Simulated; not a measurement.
# TaBr5: one candidate of a structure search

Aim: relax a trial structure of TaBr5 and see where it ends.

Method: DFT PBE, scalar-relativistic, plane waves, PAW.

## Step 1: The system as given

Symmetry: P6/mmm, No. 191, hexagonal system. Conventional cell: a = 5.573 Å, b = 5.573 Å, c = 7.750 Å, α = 90.00°, β = 90.00°, γ = 120.00°. Ta (site symmetry 6/mmm) is surrounded by 6 Br at 3.22 Å. Br (site symmetry mmm) is surrounded by 4 Br at 2.79 Å. Br (site symmetry -6m2) has 3 Ta at 3.22 Å and 3 Br at 3.22 Å in its first shell of neighbours.

As a file:

```cif
data_structure
_symmetry_space_group_name_H-M 'P6/mmm'
_symmetry_Int_Tables_number 191
_cell_length_a 5.5729
_cell_length_b 5.5729
_cell_length_c 7.7498
_cell_angle_alpha 90.000
_cell_angle_beta 90.000
_cell_angle_gamma 120.000
_cell_volume 208.44
loop_
_atom_site_label
_atom_site_type_symbol
_atom_site_symmetry_multiplicity
_atom_site_Wyckoff_symbol
_atom_site_fract_x
_atom_site_fract_y
_atom_site_fract_z
_atom_site_occupancy
Ta1 Ta 1 a 0.00000 0.00000 0.00000 1
Br1 Br 3 g 0.50000 0.00000 0.50000 1
Br2 Br 2 c 0.33333 0.66667 0.00000 1
```

The cell is invented: random cell by space group and Wyckoff sites (P6/mmm, No. 191). The dimensions are guesses.

## Step 2: Probe: one point on a coarse mesh

File input.yaml:

```yaml
crystal:
  lattice:
    - [5.57286728, 0.0, 0.0]
    - [-2.78643364, 4.82624464, 0.0]
    - [0.0, 0.0, 7.74978379]
  atoms:
    - { symbol: Ta, position: [0.0, 0.0, 0.0] }
    - { symbol: Br, position: [0.5, 0.0, 0.5] }
    - { symbol: Br, position: [0.0, 0.5, 0.5] }
    - { symbol: Br, position: [0.5, 0.5, 0.5] }
    - { symbol: Br, position: [0.33333333, 0.66666667, 0.0] }
    - { symbol: Br, position: [0.66666667, 0.33333333, 0.0] }
basis:
  ecutwfc: 420
kpoints:
  mp_grid: { grid: [6, 6, 2] }
hamiltonian:
  xc: pbe
scf:
  occupations: { method: gaussian, width: 0.1 }
  lower_state_search: "off"
output:
  forces: true
  stress: true
  eigenvalues: true
```

Run with:

```console
> dft run input.yaml --threads 1 --pin off --max-ram 2560MiB --backend cpu --events-out ev --progress --plain --runs-dir out
```

The log of the run, shortened:

```text
Warning: RAYON_NUM_THREADS=1 ignored (pool sized by the plan → 1); use --threads N
[...]
Pseudopotentials: kind: paw
Pseudopotential: Ta, paw, valence charge 13, recommended cutoff 420 eV (normal), Ta.paw
Pseudopotential: Br, paw, valence charge 7, recommended cutoff 420 eV (normal), Br.paw
Functional definition: PBE
[...]
Crystal: 6 atoms, lattice volume = 208.438 Å³
Basis set: ecut = 420 eV, 4081 PW (Γ), exchange–correlation on 80×80×108 points (8 copies of the dense FFT grid, shifted against one another)
Bands: 30, of which v1, the nominal top of the filled ones, is band 24 counted from 1 (23 counted from 0)
Symmetry: 24 space group operations
Space group: P6/mmm (ITA 191), of the structure as read, at distance tolerance 5.9e-5 Å
k-points: 14 of 72
[...]
SCF iter   1: F=—  HF=-23843.333112 eV  |F-HF|=—  |Δ(HF+E_count)|=         —  Δρ=1.02e-2  dr2=6.51e-1  ethr=1.77e-3  ⟨swp⟩=6.9  Hψ=1944  notcnv=0
[...]
SCF iter  14: F=-23843.249474 eV  HF=-23843.249474 eV  |F-HF|=5.33e-9  |Δ(HF+E_count)|=   8.20e-9  Δρ=6.82e-7  dr2=5.72e-9  ethr=2.08e-10  ⟨swp⟩=4.0  Hψ=1270  notcnv=0
[...]
SCF converged after 14 iterations
Free energy (F): -23843.249474 eV
[...]
E sigma→0 (E₀):  -23843.189508 eV
Entropy (-TS):   -0.119933 eV (-19.989 meV/atom)
Fermi energy:    3.888668 eV
[...]
--- Forces (eV/Å), atoms counted from 1 ---
  atom   1  Ta    -0.00000000    -0.00000000     0.00000000
  atom   2  Br     0.00000000    -0.00000000     0.00000000
  atom   3  Br     0.00000000     0.00000000     0.00000000
  atom   4  Br     0.00000000     0.00000000     0.00000000
  atom   5  Br     0.00000000     0.00000000    -0.00000000
  atom   6  Br    -0.00000000    -0.00000000     0.00000000
[...]
--- Stress (GPa, compression-positive) ---
       -3.960056       0.000000       0.000000
       -0.000000      -3.960056      -0.000000
        0.000000      -0.000000       0.495806
  P = ⅓ Tr σ = -2.4748 GPa (-24.748 kbar)
--- Band table (eV; the first three rows and the last of 14) ---
[...]
```

Wall time 3.2 s (1 thread of Intel Xeon Gold 6455B (Sapphire Rapids), shared host); peak memory 0.46 GiB.

The probe gives pressure -2.5 GPa, largest force 0.00 eV/Å, gap on this mesh none (metal). A guess like this is first relaxed loosely on the coarse mesh.

## Step 3: Spin check on a coarse mesh

Changes to input.yaml since step 2:

```diff
@@ -6,3 +6,3 @@
   atoms:
-    - { symbol: Ta, position: [0.0, 0.0, 0.0] }
+    - { symbol: Ta, position: [0.0, 0.0, 0.0], spin: 1.0 }
     - { symbol: Br, position: [0.5, 0.0, 0.5] }
@@ -25 +25,4 @@
   eigenvalues: true
+  populations: true
+magnetization:
+  spin_polarized: true
```

Run with:

```console
> dft run input.yaml --threads 1 --pin off --max-ram 2560MiB --backend cpu --events-out ev --progress --plain --runs-dir out
```

The log of the run, shortened:

```text
[...]
SCF converged after 17 iterations
Magnetization: 2.8868 μB (25.4434 up, 22.5566 down)
Absolute magnetization: 3.1978 μB (∫|ρ↑−ρ↓|, with the PAW one-centre terms)
Spin contamination: 0.0816 ħ² per cell (⟨S²⟩ above its minimum at these occupations)
Per-site moments (μB) at R_I (Å): [(2.2003327691301577, 1.3272172755048743), (0.011341211194910788, 1.1494038769287915), (0.011341211194910624, 1.1494038769287915), (0.011341211194910683, 1.1494038769287915), (-0.07245537823852856, 1.3272172755048743), (-0.07245537823852868, 1.3272172755048743)]
Free energy (F): -23844.404719 eV
[...]
E sigma→0 (E₀):  -23844.384813 eV
Entropy (-TS):   -0.039812 eV (-6.635 meV/atom)
Fermi energy:    3.731384 eV
[...]
--- Forces (eV/Å), atoms counted from 1 ---
  atom   1  Ta    -0.00000000    -0.00000000     0.00000000
  atom   2  Br     0.00000000     0.00000000     0.00000000
  atom   3  Br     0.00000000     0.00000000     0.00000000
  atom   4  Br     0.00000000     0.00000000     0.00000000
  atom   5  Br     0.00000000     0.00000000    -0.00000000
  atom   6  Br     0.00000000    -0.00000000     0.00000000
[...]
--- Stress (GPa, compression-positive) ---
       -3.868493      -0.000000       0.000000
       -0.000000      -3.868493      -0.000000
        0.000000      -0.000000       0.595610
  P = ⅓ Tr σ = -2.3805 GPa (-23.805 kbar)
--- Band table (eV; the first three rows and the last of 28) ---
[...]
--- Löwdin populations: 6 sites ---
  site symbol       q [e]    m [muB]
     0     Ta     12.2291     3.0131
     1     Br      7.0029     0.0106
     2     Br      7.0029     0.0106
     3     Br      7.0029     0.0106
     4     Br      7.2718    -0.0930
     5     Br      7.2718    -0.0930
  spilling = 0.004553 (of n_electrons = 48.000000)
```

Wall time 8.9 s (1 thread of Intel Xeon Gold 6455B (Sapphire Rapids), shared host); peak memory 0.54 GiB.

Per atom:

```tsv
atom	moment in the atom's sphere (μB)	Löwdin electrons
Ta1	2.20	12.23
Br2	0.01	7.00
Br3	0.01	7.00
Br4	0.01	7.00
Br5	-0.07	7.27
Br6	-0.07	7.27
```

The Löwdin counts miss 0.22 of the 48 electrons, which the atomic orbitals do not span, so they are no charges.

The same cell is solved with trial moments on Ta. The largest site moment that stays is 2.20 μB and the cell's total 2.89 μB. The workflow keeps spin only above 0.25 μB on a site, so spin is kept from here on.

## Step 4: Rough relaxation on the coarse mesh

Changes to input.yaml since step 3:

```diff
@@ -28 +28,6 @@
   spin_polarized: true
+relax:
+  adjacent_minimum: "off"
+  f_tol: 0.04
+  max_steps: 70
+  cell: { stress_tol: 0.4 }
```

Run with:

```console
> dft run input.yaml --threads 1 --pin off --max-ram 2560MiB --backend cpu --events-out ev --progress --plain --runs-dir out
```

The log of the run:

```text
Warning: RAYON_NUM_THREADS=1 ignored (pool sized by the plan → 1); use --threads N
Engine: dft, x86_64-unknown-linux-gnu
[... 4 set-up lines as earlier in the session ...]
  parameter kappa = 0.804
  parameter beta = 0.06672455060314922
  exchange = pbe_x(kappa = kappa, mu = beta*pi^2/3)
  correlation = pbe_c(beta = beta)
Crystal: 6 atoms, lattice volume = 208.438 Å³
Basis set: ecut = 420 eV, 4081 PW (Γ), exchange–correlation on 80×80×108 points (8 copies of the dense FFT grid, shifted against one another)
Bands: 31, of which v1, the nominal top of the filled ones, is band 24 counted from 1 (23 counted from 0)
[... 2 set-up lines as earlier in the session ...]
Magnetic group: BNS 191.233 (UNI 1463), of the structure as read, at distance tolerance 5.9e-5 Å
k-points: 14 of 72
Non-local potential: Ta, projectors of the file, l = 0: 3, l = 1: 2, l = 2: 2, l = 3: 1
Non-local potential: Br, projectors of the file, l = 0: 2, l = 1: 2, l = 2: 2
PAW form: soft (Blöchl's): semilocal exchange-correlation on the pseudo side does not see the compensation charge
PAW one-centre angular grid: Ta, 590 points (default); XC on 64 Gauss nodes
PAW one-centre angular grid: Br, 110 points (default); XC on 64 Gauss nodes
Starting moments: Σ|m| = 1 μB on 1 of 6 sites
Initial wavefunctions: pseudopotential atomic-orbital guess
Functional: x = pbe(κ = 0.804, μ = 0.2195149727645171), c = pbe(β = 0.06672455060314922)
SCF iter   1: F=—  HF=-23849.374881 eV  |F-HF|=—  |Δ(HF+E_count)|=         —  Δρ=6.37e-2 (↑5.57e-2 ↓6.37e-2)  dr2=1.43e2  dr2_m=1.22e-1  M=0.650 μB ∫|m|=0.815 μB  β_m=0.30  ethr=3.10e-3  ⟨swp⟩=7.6  Hψ=4167  notcnv=0
preconditioner: auto → Kerker (q_TF=auto, 2.136 Å⁻¹)  [metal: Δε(μ)=0.004 eV  Ē_g=6.589 eV  σ=0.100 eV  W_gap=0.02  n_scr=34 (ndim 8)  ℏωp=16.3 eV  f_vac=0.026  D(μ)=7.89/eV (n_scr^D=60)]
spin=Collinear: Kerker preconditioning applied to the charge; magnetization (m = ρ↑ − ρ↓) channel mixes plain (no charge-response kernel on spin).
SCF iter   2: F=—  HF=-23844.568797 eV  |F-HF|=—  |Δ(HF+E_count)|=    4.81e0  Δρ=2.15e-2 (↑2.15e-2 ↓1.89e-2)  dr2=7.74e0  dr2_m=7.95e-2  M=1.289 μB ∫|m|=1.290 μB  β_m=1.00  ethr=3.10e-3  ⟨swp⟩=4.4  Hψ=2184  notcnv=0  defer=23
SCF iter   3: F=—  HF=-23844.116351 eV  |F-HF|=—  |Δ(HF+E_count)|=   4.52e-1  Δρ=1.76e-2 (↑1.47e-2 ↓1.76e-2)  dr2=9.35e-1  dr2_m=3.81e-1  M=2.823 μB ∫|m|=2.836 μB  β_m=1.00  ethr=3.10e-3  ⟨swp⟩=3.0  Hψ=1578  notcnv=1  defer=14
SCF iter   4: F=—  HF=-23844.520965 eV  |F-HF|=—  |Δ(HF+E_count)|=   4.05e-1  Δρ=9.95e-3 (↑9.95e-3 ↓4.00e-3)  dr2=8.43e-1  dr2_m=5.64e-2  M=3.110 μB ∫|m|=3.340 μB  β_m=1.00  ethr=1.95e-3  ⟨swp⟩=3.0  Hψ=1761  notcnv=0  defer=16
SCF iter   5: F=—  HF=-23844.465698 eV  |F-HF|=—  |Δ(HF+E_count)|=   5.53e-2  Δρ=4.21e-3 (↑4.21e-3 ↓2.89e-3)  dr2=3.85e-1  dr2_m=2.64e-3  M=3.028 μB ∫|m|=3.360 μB  β_m=0.30  ethr=1.76e-3  ⟨swp⟩=1.5  Hψ=1094  notcnv=0  defer=16
Mixer restart at iter 5: flushing history
spin-set hold released at iteration 5 (site moments contracting): the magnetisation degrees of freedom join the quasi-Newton model from the next iteration; the mixer history was flushed
SCF iter   6: F=—  HF=-23844.438039 eV  |F-HF|=—  |Δ(HF+E_count)|=   2.77e-2  Δρ=2.43e-3 (↑2.43e-3 ↓2.28e-3)  dr2=2.01e-1  dr2_m=1.29e-3  M=3.000 μB ∫|m|=3.314 μB  β_m=0.53  ethr=8.02e-4  ⟨swp⟩=1.5  Hψ=981  notcnv=0  defer=18
SCF iter   7: F=—  HF=-23844.410821 eV  |F-HF|=—  |Δ(HF+E_count)|=   2.72e-2  Δρ=1.24e-3 (↑1.24e-3 ↓1.10e-3)  dr2=6.90e-2  dr2_m=7.04e-4  M=2.961 μB ∫|m|=3.261 μB  β_m=0.76  ethr=4.19e-4  ⟨swp⟩=2.0  Hψ=925  notcnv=0  defer=18
SCF iter   8: F=—  HF=-23844.410028 eV  |F-HF|=—  |Δ(HF+E_count)|=   7.93e-4  Δρ=4.16e-3 (↑4.16e-3 ↓1.68e-3)  dr2=2.05e-1  dr2_m=6.59e-3  M=2.724 μB ∫|m|=3.068 μB  β_m=0.88  ethr=1.44e-4  ⟨swp⟩=1.5  Hψ=1005  notcnv=0  defer=20  recentre
SCF iter   9: F=—  HF=-23844.413721 eV  |F-HF|=—  |Δ(HF+E_count)|=   3.69e-3  Δρ=2.07e-3 (↑2.07e-3 ↓1.10e-3)  dr2=1.06e-1  dr2_m=1.31e-3  M=2.990 μB ∫|m|=3.284 μB  β_m=0.67  ethr=1.44e-4  ⟨swp⟩=1.5  Hψ=988  notcnv=0  defer=20
SCF iter  10: F=—  HF=-23844.407255 eV  |F-HF|=—  |Δ(HF+E_count)|=   6.47e-3  Δρ=1.78e-3 (↑1.78e-3 ↓8.09e-4)  dr2=5.35e-2  dr2_m=1.26e-3  M=2.961 μB ∫|m|=3.262 μB  β_m=0.83  ethr=1.44e-4  ⟨swp⟩=1.5  Hψ=869  notcnv=0  defer=20
SCF iter  11: F=—  HF=-23844.408805 eV  |F-HF|=—  |Δ(HF+E_count)|=   1.55e-3  Δρ=2.73e-3 (↑2.73e-3 ↓1.15e-3)  dr2=1.11e-1  dr2_m=2.87e-3  M=2.761 μB ∫|m|=3.096 μB  β_m=0.91  ethr=1.11e-4  ⟨swp⟩=1.5  Hψ=945  notcnv=0  defer=20
SCF iter  12: F=—  HF=-23844.404721 eV  |F-HF|=—  |Δ(HF+E_count)|=   4.08e-3  Δρ=4.60e-4 (↑4.60e-4 ↓1.83e-4)  dr2=3.01e-3  dr2_m=7.94e-5  M=2.863 μB ∫|m|=3.180 μB  β_m=0.95  ethr=1.11e-4  ⟨swp⟩=1.0  Hψ=883  notcnv=0  defer=20
SCF iter  13: F=—  HF=-23844.404645 eV  |F-HF|=—  |Δ(HF+E_count)|=   7.63e-5  Δρ=2.31e-4 (↑2.31e-4 ↓8.44e-5)  dr2=8.11e-4  dr2_m=2.01e-5  M=2.875 μB ∫|m|=3.189 μB  β_m=0.98  ethr=6.27e-6  ⟨swp⟩=1.2  Hψ=871  notcnv=0  defer=20
SCF iter  14: F=—  HF=-23844.404627 eV  |F-HF|=—  |Δ(HF+E_count)|=   1.80e-5  Δρ=1.18e-4 (↑1.18e-4 ↓4.13e-5)  dr2=2.05e-4  dr2_m=5.40e-6  M=2.881 μB ∫|m|=3.195 μB  β_m=0.99  ethr=1.69e-6  ⟨swp⟩=1.1  Hψ=852  notcnv=0  defer=20
SCF iter  15: F=—  HF=-23844.404614 eV  |F-HF|=—  |Δ(HF+E_count)|=   1.24e-5  Δρ=1.43e-5 (↑1.43e-5 ↓4.86e-6)  dr2=2.94e-6  dr2_m=7.26e-8  M=2.886 μB ∫|m|=3.199 μB  β_m=0.99  ethr=4.28e-7  ⟨swp⟩=1.0  Hψ=849  notcnv=0  defer=20
SCF iter  16: F=—  HF=-23844.404719 eV  |F-HF|=—  |Δ(HF+E_count)|=   1.05e-4  Δρ=2.35e-6 (↑2.35e-6 ↓1.67e-6)  dr2=9.29e-8  dr2_m=3.66e-9  M=2.887 μB ∫|m|=3.200 μB  β_m=1.00  ethr=2.08e-10  ⟨swp⟩=9.1  Hψ=3805  notcnv=0
SCF iter  17: F=-23844.404719 eV  HF=-23844.404719 eV  |F-HF|=1.17e-8  |Δ(HF+E_count)|=   2.24e-9  Δρ=8.83e-7 (↑8.83e-7 ↓7.87e-7)  dr2=1.34e-8  dr2_m=7.38e-10  M=2.887 μB ∫|m|=3.200 μB  ethr=1.94e-10  ⟨swp⟩=2.6  Hψ=2416  notcnv=0
SCF 1 converged in 17 iterations: F = -23844.404719 eV  dr2 = 1.34e-8
relax step   1: F+E_penalty+E_count = -23844.40471929 eV  Δ(F+E_penalty+E_count) = +0.000e0 eV  max|allowed force component| = 3.269e-16 eV/Å  Δτ_max = 0.0000 Å  P = -2.380 GPa  Ω = 208.438 Å³  (17 SCF iters, dr2 threshold 1.00e-7 eV, accepted)
[... 19 lines left out ...]
relax step   2: F+E_penalty+E_count = -23844.59424318 eV  Δ(F+E_penalty+E_count) = -1.895e-1 eV  max|allowed force component| = 1.850e-16 eV/Å  Δτ_max = 0.0000 Å  P = +0.561 GPa  Ω = 197.456 Å³  energy of the carried Pulay correction = +8.736e-4 eV  (10 SCF iters, dr2 threshold 6.00e-7 eV, accepted)
[... 14 lines left out ...]
relax step   3: F+E_penalty+E_count = -23844.60398317 eV  Δ(F+E_penalty+E_count) = -9.740e-3 eV  max|allowed force component| = 4.194e-16 eV/Å  Δτ_max = 0.0000 Å  P = +0.102 GPa  Ω = 202.013 Å³  energy of the carried Pulay correction = +5.099e-4 eV  (8 SCF iters, dr2 threshold 6.00e-7 eV, accepted)
[... 17 lines left out ...]
relax step   4: F+E_penalty+E_count = -23844.61219053 eV  Δ(F+E_penalty+E_count) = -8.207e-3 eV  max|allowed force component| = 3.115e-16 eV/Å  Δτ_max = 0.0000 Å  P = -0.065 GPa  Ω = 208.202 Å³  energy of the carried Pulay correction = +3.063e-5 eV  (11 SCF iters, accepted)
[... 20 lines left out ...]
relax step   5: F+E_penalty+E_count = -23844.61629670 eV  Δ(F+E_penalty+E_count) = -4.106e-3 eV  max|allowed force component| = 1.912e-16 eV/Å  Δτ_max = 0.0000 Å  P = -0.038 GPa  Ω = 213.852 Å³  energy of the carried Pulay correction = -3.937e-4 eV  (12 SCF iters, accepted)
[... 13 lines left out ...]
relax step   6: F+E_penalty+E_count = -23844.61719873 eV  Δ(F+E_penalty+E_count) = -9.020e-4 eV  max|allowed force component| = 1.295e-16 eV/Å  Δτ_max = 0.0000 Å  P = -0.032 GPa  Ω = 213.852 Å³  stress off target by 8.48e-2 GPa  SCF on the basis re-selected at this cell (its energy is not comparable with the rows above)  (7 SCF iters)
basis re-selected at this cell: Δ(F+E_penalty+E_count) = -9.020e-4 eV, ΔP = +0.006 GPa vs the last step (what re-selecting the basis moved, of the pressure what is left beyond the Pulay correction that the steps carried, after the strain that the cell walked since its last selection, with what the two solves' SCF thresholds leave and, on support functions, any second-order correction that the steps lacked; it is no measure of the basis error at this ecutwfc). The dense FFT grid was sized anew with the basis: this SCF ran on 40×40×60 points, the steps before it on 40×40×54, so part of this shift can come from that change (see relax.cell in the input reference). This SCF's stress stands 8.48e-2 GPa from its target on what of the cell is left free (relax.cell.stress_tol is 4.00e-1 GPa) and its largest allowed force component is 1.30e-16 eV/Å (relax.f_tol is 4.00e-2 eV/Å): within both
SCF converged after 7 iterations
Magnetization: 2.9305 μB (25.4652 up, 22.5348 down)
Absolute magnetization: 3.1721 μB (∫|ρ↑−ρ↓|, with the PAW one-centre terms)
Spin contamination: 0.0587 ħ² per cell (⟨S²⟩ above its minimum at these occupations)
Per-site moments (μB) at R_I (Å): [(2.1204297005972355, 1.2841158672015334), (0.005880921827001743, 1.1120769623992124), (0.0058809218270016094, 1.1120769623992124), (0.005880921827001599, 1.1120769623992126), (-0.05391304734601044, 1.2841158672015334), (-0.05391304734601063, 1.2841158672015334)]
Free energy (F): -23844.617199 eV
Harris-Foulkes:  -23844.617199 eV  (|F-HF|=6.91e-11)
Internal energy: -23844.584102 eV  (E = F + TS)
E sigma→0 (E₀):  -23844.600650 eV
Entropy (-TS):   -0.033096 eV (-5.516 meV/atom)
Fermi energy:    3.845629 eV
--- Per-component energies (eV) ---
  E_band       = -423.509833
  E_kinetic    = 1023.503527
  E_local      = -2606.448905  (includes V_loc(G=0)·N_el)
  E_nonlocal   = 366.050029
  E_hartree    = 837.238295
  E_xc         = -1531.341772
  E_vxc        = -709.882055  (∫ρ·V_xc dr)
  E_paw        = -19630.731687  (= ΣΔE_a)
  E_vpaw       = -171.208803  (= ΣTr[D̂ρ^β])
  E_aug_tail   = 0.000159  (compensation charges beyond the density's cutoff)
  E_ewald      = -2302.853747
  E_smearing   = -0.033096  (= −TS)
  E_closure    = -0.000000  (closes the sum)
  Σ components = -23844.617199   (vs F -23844.617199, Δ=0.00e0)
--- Forces (eV/Å), atoms counted from 1 ---
  atom   1  Ta    -0.00000000    -0.00000000     0.00000000
  atom   2  Br    -0.00000000    -0.00000000     0.00000000
  atom   3  Br     0.00000000     0.00000000     0.00000000
  atom   4  Br    -0.00000000     0.00000000     0.00000000
  atom   5  Br     0.00000000     0.00000000    -0.00000000
  atom   6  Br    -0.00000000    -0.00000000     0.00000000
  max |Σ_I F_I| component: 7.40e-17 eV/Å
--- Stress (GPa, compression-positive) ---
       -0.084756       0.000000      -0.000000
        0.000000      -0.084756      -0.000000
       -0.000000      -0.000000       0.073631
  P = ⅓ Tr σ = -0.0320 GPa (-0.320 kbar)
--- Band table (eV; the first three rows and the last of 28) ---
  k-point 0 ↑: bands = ["-65.5854", "-32.2751", "-32.2751", "-31.9756", "-13.7414", "-12.2598", "-10.8274", "-10.6669", "-10.6669", "-4.3882", "-1.6404", "-1.6404", "-1.5777", "-1.5777", "-1.0937", "0.2425", "1.1035", "1.1035", "1.6286", "1.8523", "1.8523", "2.6880", "3.3990", "3.3990", "4.0007", "4.4634", "5.1590", "5.1590", "5.5218", "5.5218", "7.8761"]
[... 3 lines left out ...]
--- Relaxed structure (5 steps of the walk, 5 accepted, 1 SCFs on fresh bases) ---
  F+E_penalty+E_count = -23844.61719873 eV   max|allowed force component| = 1.295e-16 eV/Å   (the final SCF, on the basis selected at the relaxed cell)
  cell:  # Å, volume = 213.8522 Å³
    - [5.391888302541637, 1.2550722481645583e-32, -6.550907085700042e-18]
    - [-2.6959441512708184, 4.669512244369212, 3.275453542850024e-18]
    - [-9.109873064053132e-18, 5.3702716127326866e-33, 8.493784829119157]
  atoms:
    - { symbol: Ta, position: [4.782791767790741e-33, 9.488606083236474e-34, 9.196866329926159e-51] }
    - { symbol: Br, position: [0.5, 5.232035130008901e-34, 0.5] }
    - { symbol: Br, position: [8.447757587781355e-19, 0.5, 0.5] }
    - { symbol: Br, position: [0.5, 0.5, 0.5] }
    - { symbol: Br, position: [0.3333333333333333, 0.6666666666666666, -1.7684256630426366e-34] }
    - { symbol: Br, position: [0.6666666666666666, 0.3333333333333333, 1.4444474582904269e-34] }
--- Löwdin populations: 6 sites ---
  site symbol       q [e]    m [muB]
     0     Ta     12.3171     3.0337
     1     Br      6.9795     0.0046
     2     Br      6.9795     0.0046
     3     Br      6.9795     0.0046
     4     Br      7.2461    -0.0746
     5     Br      7.2461    -0.0746
  spilling = 0.005252 (of n_electrons = 48.000000)
```

Wall time 40 s (1 thread of Intel Xeon Gold 6455B (Sapphire Rapids), shared host); peak memory 0.59 GiB.

The steps of the relaxation:

```
step  E - E(step 1) (eV/cell)  largest force component (eV/Å)  pressure (GPa)  volume (Å³)
   1                   0.0000                          0.0000           -2.38       208.44
   2                  -0.1895                          0.0000            0.56       197.46
   3                  -0.1993                          0.0000            0.10       202.01
   4                  -0.2075                          0.0000           -0.06       208.20
   5                  -0.2116                          0.0000           -0.04       213.85
   6                  -0.2125                          0.0000           -0.03       213.85
```

Step 1 is the start. Step 6 repeats the geometry before it on a plane-wave basis chosen anew for that cell, so its energy need not be comparable with the rows above.

|  | before | after | change |
| --- | --- | --- | --- |
| a (Å) | 5.573 | 5.392 | -3.2 % |
| b (Å) | 5.573 | 5.392 | -3.2 % |
| c (Å) | 7.750 | 8.494 | +9.6 % |
| volume (Å³/atom) | 34.74 | 35.64 | +2.6 % |
| shortest distance (Å) | 2.786 | 2.696 | -3.2 % |
| space group (0.01 Å) | P6/mmm | P6/mmm | same |

The run keeps the 24 symmetry operations of the start, so it could not have lowered the symmetry.

Per atom:

```tsv
atom	moment in the atom's sphere (μB)	Löwdin electrons
Ta1	2.12	12.32
Br2	0.01	6.98
Br3	0.01	6.98
Br4	0.01	6.98
Br5	-0.05	7.25
Br6	-0.05	7.25
```

The Löwdin counts miss 0.25 of the 48 electrons, which the atomic orbitals do not span, so they are no charges.

(Continued in part 2 of 2.)
